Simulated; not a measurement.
# C: one candidate of a structure search

The task: take a trial cell of C to zero force and stress.

Computed with an electronic-structure code (DFT PBE, scalar-relativistic, plane waves, PAW, unless a step's input says otherwise).

### 1 The structure to begin with

The structure is monoclinic, space group C2/m (No. 12). The conventional cell has a = 1.961 Å, b = 3.496 Å, c = 1.623 Å, α = 90.00°, β = 92.65°, γ = 90.00°. Around C (site symmetry 2/m) lie 2 C at 1.62 Å.

Cell or atoms stand a little off a more symmetric structure (P6/mmm at a tolerance of 0.3 Å), so results at this geometry aren't those of that ideal crystal.

Structure file:

```xyz
1
Lattice="0.9807 -1.7481 0.0000 0.9807 1.7481 0.0000 -0.0751 0.0000 1.6212" Properties=species:S:1:pos:R:3 pbc="T T T"
C     0.9432    0.0000    0.8106
```

Recipe of the guess: random cell by space group and Wyckoff sites (C2/m, No. 12). Its size is a rough estimate.

### 2 Probe: one point on a coarse mesh

The input, input.yaml:

```yaml
crystal:
  lattice:
    - [0.98074983, -1.74805663, 0.0]
    - [0.98074983, 1.74805663, 0.0]
    - [-0.0750751, 0.0, 1.62116688]
  atoms:
    - { symbol: C, position: [0.5, 0.5, 0.5] }
basis:
  ecutwfc: 420
kpoints:
  mp_grid: { grid: [10, 10, 10] }
hamiltonian:
  xc: pbe
scf:
  occupations: { method: gaussian, width: 0.1 }
  lower_state_search: "off"
output:
  forces: true
  stress: true
  eigenvalues: true
```

On the command line:

```sh
$ dft run input.yaml --threads 1 --pin off --max-ram 2560MiB --backend cpu --events-out ev --progress --plain --runs-dir out
```

The program printed (excerpt; [...] marks lines left out):

```text
Warning: RAYON_NUM_THREADS=1 ignored (pool sized by the plan → 1); use --threads N
[...]
Pseudopotentials: kind: paw
Pseudopotential: C, paw, valence charge 4, recommended cutoff 420 eV (normal), C.paw
Functional definition: PBE
[...]
Crystal: 1 atoms, lattice volume = 5.559 Å³
Basis set: ecut = 420 eV, 119 PW (Γ), exchange–correlation on 30×30×24 points (8 copies of the dense FFT grid, shifted against one another)
Bands: 6, of which v1, the nominal top of the filled ones, is band 2 counted from 1 (1 counted from 0)
Symmetry: 4 space group operations
Space group: C2/m (ITA 12), of the structure as read, at distance tolerance 1.8e-5 Å
k-points: 282 of 1000
[...]
SCF iter   1: F=—  HF=-247.921658 eV  |F-HF|=—  |Δ(HF+E_count)|=         —  Δρ=6.56e-3  dr2=4.80e-4  ethr=1.77e-3  ⟨swp⟩=4.9  Hψ=13257  notcnv=0
[...]
SCF iter   6: F=-247.921557 eV  HF=-247.921557 eV  |F-HF|=5.68e-14  |Δ(HF+E_count)|=  8.32e-11  Δρ=1.19e-7  dr2=3.63e-13  ethr=4.39e-12  ⟨swp⟩=1.2  Hψ=4977  notcnv=0
[...]
SCF converged after 6 iterations
Free energy (F): -247.921557 eV
[...]
E sigma→0 (E₀):  -247.920633 eV
Entropy (-TS):   -0.001848 eV (-1.848 meV/atom)
Fermi energy:    14.792292 eV
[...]
--- Forces (eV/Å), atoms counted from 1 ---
  atom   1  C      0.00000000     0.00000000    -0.00000000
[...]
--- Stress (GPa, compression-positive) ---
       10.159599      -0.000000      30.472117
       -0.000000       4.878432       0.000000
       30.472117       0.000000     -21.780844
  P = ⅓ Tr σ = -2.2476 GPa (-22.476 kbar)
--- Band table (eV; the first three rows and the last of 282) ---
  k-point 0: bands = ["-7.5550", "21.9420", "22.5979", "29.6471", "41.5772", "44.4675"]
[...]
```

It took 2.4 s on 1 thread of Intel Xeon at 2.50GHz (Skylake/Cascade Lake), shared host; peak memory 0.28 GiB.

The probe gives pressure -2.2 GPa, largest force 0.00 eV/Å, gap on this mesh none (metal). A cheap, loose relaxation comes first.

### 3 Spin check on a coarse mesh

Changes to input.yaml since step 2:

```diff
@@ -6,3 +6,3 @@
   atoms:
-    - { symbol: C, position: [0.5, 0.5, 0.5] }
+    - { symbol: C, position: [0.5, 0.5, 0.5], spin: 1.0 }
 basis:
@@ -20 +20,4 @@
   eigenvalues: true
+  populations: true
+magnetization:
+  spin_polarized: true
```

On the command line:

```sh
$ dft run input.yaml --threads 1 --pin off --max-ram 2560MiB --backend cpu --events-out ev --progress --plain --runs-dir out
```

The program printed (excerpt; [...] marks lines left out):

```text
[...]
SCF converged after 14 iterations
Magnetization: -0.0000 μB (2.0000 up, 2.0000 down)
Absolute magnetization: 0.0000 μB (∫|ρ↑−ρ↓|, with the PAW one-centre terms)
Spin contamination: 0.0000 ħ² per cell (⟨S²⟩ above its minimum at these occupations)
Per-site moments (μB) at R_I (Å): [(-2.0446094217689735e-7, 0.6694480182205036)]
Free energy (F): -247.921557 eV
[...]
E sigma→0 (E₀):  -247.920633 eV
[...]
       10.159599      -0.000000      30.472116
       -0.000000       4.878421       0.000000
       30.472116       0.000000     -21.780849
  P = ⅓ Tr σ = -2.2476 GPa (-22.476 kbar)
--- Band table (eV; the first three rows and the last of 564) ---
  k-point 0 ↑: bands = ["-7.5550", "21.9420", "22.5979", "29.6471", "41.5772", "44.4675", "46.0176"]
[...]
--- Löwdin populations: 1 site ---
  site symbol       q [e]    m [muB]
     0      C      3.9820    -0.0000
  spilling = 0.004507 (of n_electrons = 4.000000)
```

Run time: 11 s. Hardware: 1 thread of Intel Xeon at 2.50GHz (Skylake/Cascade Lake), shared host; peak memory 0.28 GiB.

Site by site:

| atom | Löwdin electrons |
| --- | --- |
| C1 | 3.98 |

The same cell is solved with trial moments on C. The largest site moment that stays is 0.00 μB and the cell's total 0.00 μB. The workflow keeps spin only above 0.25 μB on a site, so the next run goes without spin.

### 4 Coarse relaxation

Changes to input.yaml since step 3:

```diff
@@ -6,3 +6,3 @@
   atoms:
-    - { symbol: C, position: [0.5, 0.5, 0.5], spin: 1.0 }
+    - { symbol: C, position: [0.5, 0.5, 0.5] }
 basis:
@@ -20,4 +20,6 @@
   eigenvalues: true
-  populations: true
-magnetization:
-  spin_polarized: true
+relax:
+  adjacent_minimum: "off"
+  f_tol: 0.04
+  max_steps: 70
+  cell: { stress_tol: 0.4 }
```

On the command line:

```sh
$ dft run input.yaml --threads 1 --pin off --max-ram 2560MiB --backend cpu --events-out ev --progress --plain --runs-dir out
```

The program printed:

```text
Warning: RAYON_NUM_THREADS=1 ignored (pool sized by the plan → 1); use --threads N
Engine: dft, x86_64-unknown-linux-gnu
Pseudopotentials: kind: paw
Pseudopotential: C, paw, valence charge 4, recommended cutoff 420 eV (normal), C.paw
Functional definition: PBE
  parameter kappa = 0.804
  parameter beta = 0.06672455060314922
  exchange = pbe_x(kappa = kappa, mu = beta*pi^2/3)
  correlation = pbe_c(beta = beta)
Crystal: 1 atoms, lattice volume = 5.559 Å³
Basis set: ecut = 420 eV, 119 PW (Γ), exchange–correlation on 30×30×24 points (8 copies of the dense FFT grid, shifted against one another)
Bands: 6, of which v1, the nominal top of the filled ones, is band 2 counted from 1 (1 counted from 0)
Symmetry: 4 space group operations
Space group: C2/m (ITA 12), of the structure as read, at distance tolerance 1.8e-5 Å
k-points: 282 of 1000
Non-local potential: C, projectors of the file, l = 0: 2, l = 1: 2, l = 2: 1
PAW form: soft (Blöchl's): semilocal exchange-correlation on the pseudo side does not see the compensation charge
PAW one-centre angular grid: C, 110 points (default); XC on 64 Gauss nodes
Initial density: superposition of atomic densities (neutral atoms: chi_scale 0, normalization atom), corrected by the library's trained network
Initial wavefunctions: pseudopotential atomic-orbital guess
Functional: x = pbe(κ = 0.804, μ = 0.2195149727645171), c = pbe(β = 0.06672455060314922)
SCF iter   1: F=—  HF=-247.921658 eV  |F-HF|=—  |Δ(HF+E_count)|=         —  Δρ=6.56e-3  dr2=4.80e-4  ethr=1.77e-3  ⟨swp⟩=4.9  Hψ=13257  notcnv=0
preconditioner: auto → none  [metal: Δε(μ)=0.010 eV  Ē_g=25.026 eV  σ=0.100 eV  W_gap=0.06  n_scr=0 (ndim 8)  ℏωp=31.5 eV  f_vac=0.000  D(μ)=0.37/eV (n_scr^D=0)]
SCF iter   2: F=—  HF=-247.921553 eV  |F-HF|=—  |Δ(HF+E_count)|=   1.05e-4  Δρ=3.21e-3  dr2=1.06e-4  ethr=1.20e-5  ⟨swp⟩=1.0  Hψ=3957  notcnv=0
SCF iter   3: F=—  HF=-247.921557 eV  |F-HF|=—  |Δ(HF+E_count)|=   4.20e-6  Δρ=1.99e-4  dr2=7.18e-7  ethr=2.66e-6  ⟨swp⟩=1.5  Hψ=1889  notcnv=0
SCF iter   4: F=—  HF=-247.921557 eV  |F-HF|=—  |Δ(HF+E_count)|=   1.89e-7  Δρ=3.94e-5  dr2=1.58e-8  ethr=1.80e-8  ⟨swp⟩=2.0  Hψ=2167  notcnv=0
iter 5 did not close the SCF: its close was put off for the readings that it lacked (scf_convergence_deferred on its scf_iter line)
SCF iter   5: F=-247.921557 eV  HF=-247.921557 eV  |F-HF|=7.40e-11  |Δ(HF+E_count)|=   1.27e-8  Δρ=3.29e-6  dr2=1.76e-10  ethr=3.96e-10  ⟨swp⟩=2.0  Hψ=2176  notcnv=0
SCF iter   6: F=-247.921557 eV  HF=-247.921557 eV  |F-HF|=1.14e-13  |Δ(HF+E_count)|=  7.81e-11  Δρ=1.19e-7  dr2=3.63e-13  ethr=4.39e-12  ⟨swp⟩=1.2  Hψ=4977  notcnv=0
SCF 1 converged in 6 iterations: F = -247.921557 eV  dr2 = 3.63e-13
relax step   1: F+E_penalty+E_count = -247.92155716 eV  Δ(F+E_penalty+E_count) = +0.000e0 eV  max|allowed force component| = 0.000e0 eV/Å  Δτ_max = 0.0000 Å  P = -2.248 GPa  Ω = 5.559 Å³  (6 SCF iters, dr2 threshold 1.00e-7 eV, accepted)
Crystal: 1 atoms, lattice volume = 5.563 Å³
Initial density: handed on by an earlier stage of this run
Initial wavefunctions: those handed on with the density
iter 1 solved again at ethr=3.15e-5 eV; its pass at ethr=3.10e-3 eV (dr2=1.26e-3 eV) is discarded
SCF iter   1: F=—  HF=-247.932824 eV  |F-HF|=—  |Δ(HF+E_count)|=         —  Δρ=8.61e-3  dr2=1.27e-3  ethr=3.15e-5  ⟨swp⟩=1.0  Hψ=17692  notcnv=0
preconditioner: auto → none  [metal: Δε(μ)=0.012 eV  Ē_g=25.056 eV  σ=0.100 eV  W_gap=0.07  n_scr=0 (ndim 8)  ℏωp=31.5 eV  f_vac=0.000  D(μ)=0.40/eV (n_scr^D=2)]
SCF iter   2: F=—  HF=-247.932913 eV  |F-HF|=—  |Δ(HF+E_count)|=   8.90e-5  Δρ=4.25e-3  dr2=3.08e-4  ethr=3.15e-5  ⟨swp⟩=1.0  Hψ=1692  notcnv=0
SCF iter   3: F=—  HF=-247.932951 eV  |F-HF|=—  |Δ(HF+E_count)|=   3.78e-5  Δρ=6.98e-5  dr2=4.96e-8  ethr=7.69e-6  ⟨swp⟩=1.0  Hψ=1692  notcnv=0
SCF iter   4: F=—  HF=-247.932952 eV  |F-HF|=—  |Δ(HF+E_count)|=   6.78e-7  Δρ=1.29e-5  dr2=1.36e-9  ethr=1.24e-9  ⟨swp⟩=2.1  Hψ=5514  notcnv=0
SCF iter   5: F=-247.932952 eV  HF=-247.932952 eV  |F-HF|=5.31e-12  |Δ(HF+E_count)|=   1.30e-9  Δρ=7.86e-7  dr2=1.06e-11  ethr=3.40e-11  ⟨swp⟩=1.0  Hψ=4763  notcnv=0
SCF 2 converged in 5 iterations: F = -247.932952 eV  dr2 = 1.06e-11
relax step   2: F+E_penalty+E_count = -247.93295198 eV  Δ(F+E_penalty+E_count) = -1.139e-2 eV  max|allowed force component| = 0.000e0 eV/Å  Δτ_max = 0.0000 Å  P = -0.810 GPa  Ω = 5.563 Å³  energy of the carried Pulay correction = +1.159e-4 eV  (5 SCF iters, dr2 threshold 1.00e-7 eV, accepted)
Crystal: 1 atoms, lattice volume = 5.578 Å³
iter 1 solved again at ethr=7.86e-6 eV; its pass at ethr=3.10e-3 eV (dr2=3.14e-4 eV) is discarded
SCF iter   1: F=—  HF=-247.963297 eV  |F-HF|=—  |Δ(HF+E_count)|=         —  Δρ=4.26e-3  dr2=3.06e-4  ethr=7.86e-6  ⟨swp⟩=1.3  Hψ=16839  notcnv=0
preconditioner: auto → none  [insulator: Δε(μ)=0.099 eV  Ē_g=25.029 eV  σ=0.100 eV  W_gap=0.51  n_scr=0 (ndim 8)  ℏωp=31.4 eV  f_vac=0.000  D(μ)=0.26/eV (n_scr^D=0)  ε∞_Penn≈2.6]
SCF iter   2: F=—  HF=-247.963308 eV  |F-HF|=—  |Δ(HF+E_count)|=   1.10e-5  Δρ=2.10e-3  dr2=7.45e-5  ethr=7.66e-6  ⟨swp⟩=1.0  Hψ=1692  notcnv=0
SCF iter   3: F=—  HF=-247.963312 eV  |F-HF|=—  |Δ(HF+E_count)|=   4.57e-6  Δρ=2.65e-5  dr2=6.54e-9  ethr=2.50e-9  ⟨swp⟩=3.5  Hψ=7118  notcnv=0
SCF iter   4: F=-247.963312 eV  HF=-247.963312 eV  |F-HF|=2.95e-10  |Δ(HF+E_count)|=   7.29e-9  Δρ=5.08e-6  dr2=2.09e-10  ethr=1.64e-10  ⟨swp⟩=1.2  Hψ=4798  notcnv=0
SCF 3 converged in 4 iterations: F = -247.963312 eV  dr2 = 2.09e-10
relax step   3: F+E_penalty+E_count = -247.96331213 eV  Δ(F+E_penalty+E_count) = -3.036e-2 eV  max|allowed force component| = 0.000e0 eV/Å  Δτ_max = 0.0000 Å  P = -1.853 GPa  Ω = 5.578 Å³  energy of the carried Pulay correction = +8.865e-5 eV  (4 SCF iters, dr2 threshold 1.00e-7 eV, accepted)
[... from here on, the SCF cycles and remarks between the steps are left out ...]
relax step   4: F+E_penalty+E_count = -247.99467952 eV  Δ(F+E_penalty+E_count) = -3.137e-2 eV  max|allowed force component| = 0.000e0 eV/Å  Δτ_max = 0.0000 Å  P = +0.133 GPa  Ω = 5.625 Å³  energy of the carried Pulay correction = +2.108e-4 eV  (5 SCF iters, dr2 threshold 1.00e-7 eV, accepted)
relax step   5: F+E_penalty+E_count = -248.00317618 eV  Δ(F+E_penalty+E_count) = -8.497e-3 eV  max|allowed force component| = 0.000e0 eV/Å  Δτ_max = 0.0000 Å  P = +0.822 GPa  Ω = 5.671 Å³  energy of the carried Pulay correction = +1.740e-4 eV  (4 SCF iters, dr2 threshold 1.00e-7 eV, accepted)
relax step   6: F+E_penalty+E_count = -248.00505512 eV  Δ(F+E_penalty+E_count) = -1.879e-3 eV  max|allowed force component| = 0.000e0 eV/Å  Δτ_max = 0.0000 Å  P = +0.541 GPa  Ω = 5.685 Å³  energy of the carried Pulay correction = +1.313e-4 eV  (3 SCF iters, dr2 threshold 1.00e-7 eV, accepted)
relax step   7: F+E_penalty+E_count = -248.00547519 eV  Δ(F+E_penalty+E_count) = -4.201e-4 eV  max|allowed force component| = 0.000e0 eV/Å  Δτ_max = 0.0000 Å  P = -0.026 GPa  Ω = 5.707 Å³  energy of the carried Pulay correction = +6.767e-5 eV  (3 SCF iters, dr2 threshold 1.00e-7 eV, accepted)
relax step   8: F+E_penalty+E_count = -247.99323034 eV  Δ(F+E_penalty+E_count) = +1.224e-2 eV  max|allowed force component| = 0.000e0 eV/Å  Δτ_max = 0.0000 Å  P = -1.004 GPa  Ω = 5.836 Å³  energy of the carried Pulay correction = -2.583e-4 eV  (4 SCF iters, dr2 threshold 1.00e-7 eV, rejected (line search))
relax step   9: F+E_penalty+E_count = -248.00584721 eV  Δ(F+E_penalty+E_count) = -3.720e-4 eV  max|allowed force component| = 0.000e0 eV/Å  Δτ_max = 0.0000 Å  P = -0.159 GPa  Ω = 5.714 Å³  energy of the carried Pulay correction = +4.619e-5 eV  (5 SCF iters, accepted)
relax step  10: F+E_penalty+E_count = -248.00156660 eV  Δ(F+E_penalty+E_count) = +4.281e-3 eV  max|allowed force component| = 0.000e0 eV/Å  Δτ_max = 0.0000 Å  P = +0.851 GPa  Ω = 5.752 Å³  energy of the carried Pulay correction = -7.518e-6 eV  (4 SCF iters, dr2 threshold 1.00e-7 eV, rejected (line search))
relax step  11: F+E_penalty+E_count = -248.00523675 eV  Δ(F+E_penalty+E_count) = +6.105e-4 eV  max|allowed force component| = 0.000e0 eV/Å  Δτ_max = 0.0000 Å  P = +0.224 GPa  Ω = 5.724 Å³  energy of the carried Pulay correction = +3.140e-5 eV  (5 SCF iters, rejected (line search))
relax step  12: F+E_penalty+E_count = -248.00612278 eV  Δ(F+E_penalty+E_count) = -2.756e-4 eV  max|allowed force component| = 0.000e0 eV/Å  Δτ_max = 0.0000 Å  P = -0.069 GPa  Ω = 5.720 Å³  energy of the carried Pulay correction = +3.649e-5 eV  (5 SCF iters, accepted)
relax step  13: F+E_penalty+E_count = -248.00613243 eV  Δ(F+E_penalty+E_count) = -9.648e-6 eV  max|allowed force component| = 0.000e0 eV/Å  Δτ_max = 0.0000 Å  P = +0.081 GPa  Ω = 5.719 Å³  energy of the carried Pulay correction = +4.552e-5 eV  (3 SCF iters, dr2 threshold 1.00e-7 eV, accepted)
relax step  14: F+E_penalty+E_count = -248.00613081 eV  Δ(F+E_penalty+E_count) = +1.619e-6 eV  max|allowed force component| = 0.000e0 eV/Å  Δτ_max = 0.0000 Å  P = -0.006 GPa  Ω = 5.720 Å³  energy of the carried Pulay correction = +3.892e-5 eV  (2 SCF iters, dr2 threshold 1.00e-7 eV, accepted)
relax step  15: F+E_penalty+E_count = -248.00753725 eV  Δ(F+E_penalty+E_count) = -1.406e-3 eV  max|allowed force component| = 0.000e0 eV/Å  Δτ_max = 0.0000 Å  P = +0.244 GPa  Ω = 5.720 Å³  stress off target by 7.64e-1 GPa  SCF on the basis re-selected at this cell (its energy is not comparable with the rows above)  (4 SCF iters)
relax step  16: F+E_penalty+E_count = -248.00752972 eV  Δ(F+E_penalty+E_count) = +7.529e-6 eV  max|allowed force component| = 0.000e0 eV/Å  Δτ_max = 0.0000 Å  P = +0.086 GPa  Ω = 5.726 Å³  energy of the carried Pulay correction = -2.379e-5 eV  (2 SCF iters, dr2 threshold 1.00e-7 eV, accepted)
iter 1 solved again at ethr=3.81e-8 eV; its pass at ethr=3.10e-3 eV (dr2=1.52e-6 eV) is discarded
SCF iter   1: F=—  HF=-248.007541 eV  |F-HF|=—  |Δ(HF+E_count)|=         —  Δρ=6.11e-5  dr2=7.45e-8  ethr=3.81e-8  ⟨swp⟩=2.1  Hψ=17890  notcnv=0
SCF iter   2: F=—  HF=-248.007540 eV  |F-HF|=—  |Δ(HF+E_count)|=   3.92e-7  Δρ=2.97e-5  dr2=1.58e-8  ethr=1.86e-9  ⟨swp⟩=1.0  Hψ=1694  notcnv=0
SCF iter   3: F=-248.007540 eV  HF=-248.007540 eV  |F-HF|=5.41e-11  |Δ(HF+E_count)|=   6.37e-9  Δρ=1.80e-6  dr2=4.51e-11  ethr=1.60e-11  ⟨swp⟩=2.1  Hψ=5365  notcnv=0
SCF 17 converged in 3 iterations: F = -248.007540 eV  dr2 = 4.51e-11
relax step  17: F+E_penalty+E_count = -248.00754032 eV  Δ(F+E_penalty+E_count) = -1.060e-5 eV  max|allowed force component| = 0.000e0 eV/Å  Δτ_max = 0.0000 Å  P = +0.084 GPa  Ω = 5.726 Å³  stress off target by 3.26e-1 GPa  SCF on the basis re-selected at this cell (its energy is not comparable with the rows above)  (3 SCF iters)
basis re-selected at this cell: Δ(F+E_penalty+E_count) = -1.060e-5 eV, ΔP = -0.002 GPa vs the last step (what re-selecting the basis moved, of the pressure what is left beyond the Pulay correction that the steps carried, after the strain that the cell walked since its last selection, with what the two solves' SCF thresholds leave and, on support functions, any second-order correction that the steps lacked; it is no measure of the basis error at this ecutwfc). This SCF's stress stands 3.26e-1 GPa from its target on what of the cell is left free (relax.cell.stress_tol is 4.00e-1 GPa) and its largest allowed force component is 0.00e0 eV/Å (relax.f_tol is 4.00e-2 eV/Å): within both
SCF converged after 3 iterations
Free energy (F): -248.007540 eV
Harris-Foulkes:  -248.007540 eV  (|F-HF|=5.41e-11)
Internal energy: -248.006649 eV  (E = F + TS)
E sigma→0 (E₀):  -248.007095 eV
Entropy (-TS):   -0.000891 eV (-0.891 meV/atom)
Fermi energy:    14.097601 eV
--- Per-component energies (eV) ---
  E_band       = 21.292356
  E_kinetic    = 86.849279
  E_local      = -40.808014  (includes V_loc(G=0)·N_el)
  E_nonlocal   = 26.963115
  E_hartree    = 6.486986
  E_xc         = -47.621578
  E_vxc        = -59.086994  (∫ρ·V_xc dr)
  E_paw        = -98.384227  (= ΣΔE_a)
  E_vpaw       = -5.599017  (= ΣTr[D̂ρ^β])
  E_aug_tail   = 0.000006  (compensation charges beyond the density's cutoff)
  E_ewald      = -181.492217
  E_smearing   = -0.000891  (= −TS)
  E_closure    = 0.000000  (closes the sum)
  Σ components = -248.007540   (vs F -248.007540, Δ=0.00e0)
--- Forces (eV/Å), atoms counted from 1 ---
  atom   1  C      0.00000000     0.00000000     0.00000000
  max |Σ_I F_I| component: 3.94e-31 eV/Å
--- Stress (GPa, compression-positive) ---
       -0.043206       0.000000       0.001447
        0.000000      -0.029967       0.000000
        0.001449       0.000000       0.325960
  P = ⅓ Tr σ = 0.0843 GPa (0.843 kbar)
--- Band table (eV; the first three rows and the last of 282) ---
  k-point 0: bands = ["-7.8128", "19.5857", "19.8976", "32.2900", "38.2255", "41.6545"]
  k-point 1: bands = ["-7.3202", "20.0282", "20.3373", "28.3047", "40.4866", "42.3064"]
  k-point 2: bands = ["-5.8525", "21.2935", "21.5970", "21.9946", "42.0958", "44.1154"]
  k-point 281: bands = ["6.8346", "12.5758", "16.0466", "23.2494", "24.7868", "44.4340"]
--- Relaxed structure (15 steps of the walk, 12 accepted, 2 SCFs on fresh bases) ---
  F+E_penalty+E_count = -248.00754032 eV   max|allowed force component| = 0.000e0 eV/Å   (the final SCF, on the basis selected at the relaxed cell)
  cell:  # Å, volume = 5.7258 Å³
    - [1.0236713715451813, -1.801829948278454, 0.024722797724957106]
    - [1.0236713715451813, 1.801829948278454, 0.02472279772495707]
    - [-0.03749421983917333, -1.552792084295959e-17, 1.5512353414778086]
  atoms:
    - { symbol: C, position: [0.5, 0.5, 0.5] }
```

Wall time 52 s (1 thread of Intel Xeon at 2.50GHz (Skylake/Cascade Lake), shared host); peak memory 0.3 GiB.

The steps of the relaxation:

```
step  E - E(step 1) (eV/cell)  largest force component (eV/Å)  pressure (GPa)  volume (Å³)
   1                   0.0000                          0.0000           -2.25         5.56
   2                  -0.0114                          0.0000           -0.81         5.56
   3                  -0.0418                          0.0000           -1.85         5.58
   4                  -0.0731                          0.0000            0.13         5.63
   5                  -0.0816                          0.0000            0.82         5.67
   6                  -0.0835                          0.0000            0.54         5.69
   7                  -0.0839                          0.0000           -0.03         5.71
   8                  -0.0717                          0.0000           -1.00         5.84
   9                  -0.0843                          0.0000           -0.16         5.71
  10                  -0.0800                          0.0000            0.85         5.75
  11                  -0.0837                          0.0000            0.22         5.72
  12                  -0.0846                          0.0000           -0.07         5.72
  13                  -0.0846                          0.0000            0.08         5.72
  14                  -0.0846                          0.0000           -0.01         5.72
  15                  -0.0860                          0.0000            0.24         5.72
  16                  -0.0860                          0.0000            0.09         5.73
  17                  -0.0860                          0.0000            0.08         5.73
```

Step 1 is the start. Steps 15, 17 each repeat the geometry before them on a plane-wave basis chosen anew, so the energy can jump there without any move. Steps 8, 10, 11 were tried and not accepted.

Lengths and angles in the start's conventional setting:

|  | before | after | change |
| --- | --- | --- | --- |
| a (Å) | 1.961 | 2.048 | +4.4 % |
| b (Å) | 3.496 | 3.604 | +3.1 % |
| c (Å) | 1.623 | 1.552 | -4.4 % |
| β (°) | 92.65 | 90.00 | -2.9 % |
| volume (Å³/atom) | 5.56 | 5.73 | +3.0 % |
| shortest distance (Å) | 1.623 | 1.552 | -4.4 % |
| space group (0.01 Å) | C2/m | Cmmm | changed |

(Continued in part 2 of 4.)
